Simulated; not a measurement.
# Sn2Bi2O: one candidate of a structure search, part 4 of 4

The task: take a trial cell of Sn2Bi2O to zero force and stress.

DFT PBE, scalar-relativistic, plane waves, PAW.

## Step 6: A further run, with the input changed

The input, input.yaml:

```yaml
crystal:
  lattice:
    - [5.0898862873, 0.0, 0.0]
    - [-2.5449431437, 4.4079708271, 0.0]
    - [0.0, 0.0, 6.3464813064]
  atoms:
    - { symbol: Sn, position: [0.6666666667, 0.3333333333, 0.0] }
    - { symbol: Sn, position: [0.0, 0.0, 0.0] }
    - { symbol: Bi, position: [0.3333333333, 0.6666666667, 0.2709688244] }
    - { symbol: Bi, position: [0.3333333333, 0.6666666667, 0.7290311756] }
    - { symbol: O, position: [0.0, 0.0, 0.5] }
basis:
  ecutwfc: 420
kpoints:
  mp_grid: { grid: [12, 12, 6] }
hamiltonian:
  xc: pbe
scf:
  occupations: { method: gaussian, width: 0.1 }
  max_iter: 100
output:
  forces: true
  eigenvalues: true
  stress: true
magnetization:
  spin_polarized: true
  initial_magnetization: 15
```

The run is started by

```sh
$ dft run input.yaml --threads 1 --pin off --max-ram 2560MiB --backend cpu --events-out ev --progress --plain --runs-dir out
```

Output, shortened:

```text
Warning: RAYON_NUM_THREADS=1 ignored (pool sized by the plan → 1); use --threads N
[...]
Pseudopotentials: kind: paw
Pseudopotential: Sn, paw, valence charge 14, recommended cutoff 420 eV (normal), Sn.paw
Pseudopotential: Bi, paw, valence charge 15, recommended cutoff 420 eV (normal), Bi.paw
Pseudopotential: O, paw, valence charge 6, recommended cutoff 420 eV (normal), O.paw
Functional definition: PBE
[...]
Crystal: 5 atoms, lattice volume = 142.390 Å³
Basis set: ecut = 420 eV, 2787 PW (Γ), exchange–correlation on 72×72×90 points (8 copies of the dense FFT grid, shifted against one another)
[...]
WARN: the starting moments were not kept: the SCF closed with an absolute magnetisation of 7.4e-6 μB, where they sum to 15 μB in size (5 sites). That is at most 0.1 of that sum. Measured as dr2_m measures the in/out step, that magnetisation stands 4.5e-12 eV from none, at or under the [...]
Entropy (-TS):   -0.013051 eV (-2.610 meV/atom)
Fermi energy:    8.736142 eV
[...]
--- Forces (eV/Å), atoms counted from 1 ---
  atom   1  Sn     0.00000000    -0.00000000    -0.00000000
  atom   2  Sn     0.00000000     0.00000000     0.00000000
  atom   3  Bi    -0.00000000     0.00000000     0.00110152
  atom   4  Bi    -0.00000000     0.00000000    -0.00110152
  atom   5  O      0.00000000     0.00000000     0.00000000
[...]
--- Stress (GPa, compression-positive) ---
        0.020563       0.000000       0.000000
        0.000000       0.020563       0.000000
        0.000000       0.000000      -0.024339
  P = ⅓ Tr σ = 0.0056 GPa (0.056 kbar)
--- Band table (eV; the first three rows and the last of 152) ---
[...]
```

Wall time 2.5 min (1 thread of Intel Xeon at 2.70GHz, shared host); peak memory 0.9 GiB.

## Step 7: A look at that input

This run ends as converged, with warnings (seeded moment not kept). Its log warns: «the starting moments were not kept: the SCF closed with an absolute magnetisation of 7.4e-6 μB, where they sum to 15 μB in size (5 sites) ...»

In the input, magnetization.spin_polarized is true; magnetization.initial_magnetization is 15. A typed moment is only a start; here the run ends at the energy of the run without it (within 1 meV an atom), so the result stands.

No remedy is needed.

| run | ending | energy change | pressure (GPa) | gap (eV) | force (eV/Å) | cycles | time |
| --- | --- | --- | --- | --- | --- | --- | --- |
| step 5 | converged | 0 | 0.0 | 0.00 | 0.00 | - | 4.2 min |
| altered | converged | 0.0 meV/atom | 0.0 | 0.00 | 0.00 | 22 | 2.5 min |

With the changed spin polarisation the energy stays within 0.5 meV/atom: no moment survives, so both runs end on the same non-magnetic state.

## Step 8: What came out

What follows sums up all 4 parts. Changes of volume or cell count from the first structure of part 1.

```
                                                                       quantity                                                                       value
                                         symmetry at the end (tolerance 0.05 Å)                                                 space group P-6m2 (No. 187)
                                                              conventional cell  a = 5.090 Å, b = 5.090 Å, c = 6.346 Å, α = 90.00°, β = 90.00°, γ = 120.00°
                                                                         volume                                                               28.48 Å³/atom
energy over the elements (uncorrected; H, N, O, F and Cl as molecules), grey Sn                                                               +0.40 eV/atom
                                                                gap on the mesh                                                                none (metal)
```

The space group P-6m2 (No. 187) is kept, and the volume per atom grows by 7.7 % from the first guess. With a positive formation energy it can't be a ground state. No finished test with a distortion of lower symmetry is shown, so the end may be a saddle point. The runs treat Bi without spin-orbit coupling.
